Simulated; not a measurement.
# Cs2YTlF6: the cost of one run

Program: an electronic-structure code. Level of theory: DFT PBE, scalar-relativistic, plane waves, PAW. These are calculated values, not measurements.

## 1. The structure to begin with

It takes space group Fm-3m (No. 225, cubic). The conventional cell has a = 9.625 Å, b = 9.625 Å, c = 9.625 Å, α = 90.00°, β = 90.00°, γ = 90.00°. Cs (site symmetry -43m) has 12 F at 3.41 Å as nearest neighbours. Around Y (site symmetry m-3m) lie 6 F at 2.16 Å. Tl (site symmetry m-3m) is surrounded by 6 F at 2.65 Å. F (site symmetry 4mm) has 1 Y at 2.16 Å and 1 Tl at 2.65 Å as nearest neighbours.

As a file:

```
Cs Y Tl F
1.0
     0.00000    4.81253    4.81253
     4.81253    0.00000    4.81253
     4.81253    4.81253    0.00000
Cs Y Tl F
2 1 1 6
Direct
  0.75000 0.75000 0.75000
  0.25000 0.25000 0.25000
  0.00000 0.00000 0.00000
  0.50000 0.50000 0.50000
  0.77525 0.22475 0.22475
  0.22475 0.22475 0.77525
  0.22475 0.77525 0.77525
  0.22475 0.77525 0.22475
  0.77525 0.22475 0.77525
  0.77525 0.77525 0.22475
```

The structure comes from the Materials Project (structure only).

(A quick probe on a coarse mesh, which set the mesh and smearing, is not shown.)

## 3. The relaxation

The input, input.yaml:

```yaml
crystal:
  lattice:
    - [0.0, 4.81253133, 4.81253133]
    - [4.81253133, 0.0, 4.81253133]
    - [4.81253133, 4.81253133, 0.0]
  atoms:
    - { symbol: Cs, position: [0.75, 0.75, 0.75] }
    - { symbol: Cs, position: [0.25, 0.25, 0.25] }
    - { symbol: "Y", position: [0.0, 0.0, 0.0] }
    - { symbol: Tl, position: [0.5, 0.5, 0.5] }
    - { symbol: F, position: [0.77524952, 0.22475048, 0.22475048] }
    - { symbol: F, position: [0.22475048, 0.22475048, 0.77524952] }
    - { symbol: F, position: [0.22475048, 0.77524952, 0.77524952] }
    - { symbol: F, position: [0.22475048, 0.77524952, 0.22475048] }
    - { symbol: F, position: [0.77524952, 0.22475048, 0.77524952] }
    - { symbol: F, position: [0.77524952, 0.77524952, 0.22475048] }
basis:
  ecutwfc: 420
kpoints:
  mp_grid: { grid: [4, 4, 4] }
hamiltonian:
  xc: pbe
scf:
  occupations: { method: gaussian, width: 0.02 }
output:
  forces: true
  stress: true
  eigenvalues: true
  write_density: true
  write_potential: true
  elf: true
  volumetric_format: npy
relax:
  adjacent_minimum: "off"
  f_tol: 0.005
  max_steps: 80
  cell: { stress_tol: 0.05 }
```

Launch:

```
dft run input.yaml --threads 2 --pin off --max-ram 5120MiB --backend cpu --events-out ev --progress --plain --runs-dir out
```

**Question.** How long does this run take on 2 threads of Arm Neoverse V2, shared host, and how much memory does it need?

About 26 s, with a peak of 0.58 GiB.
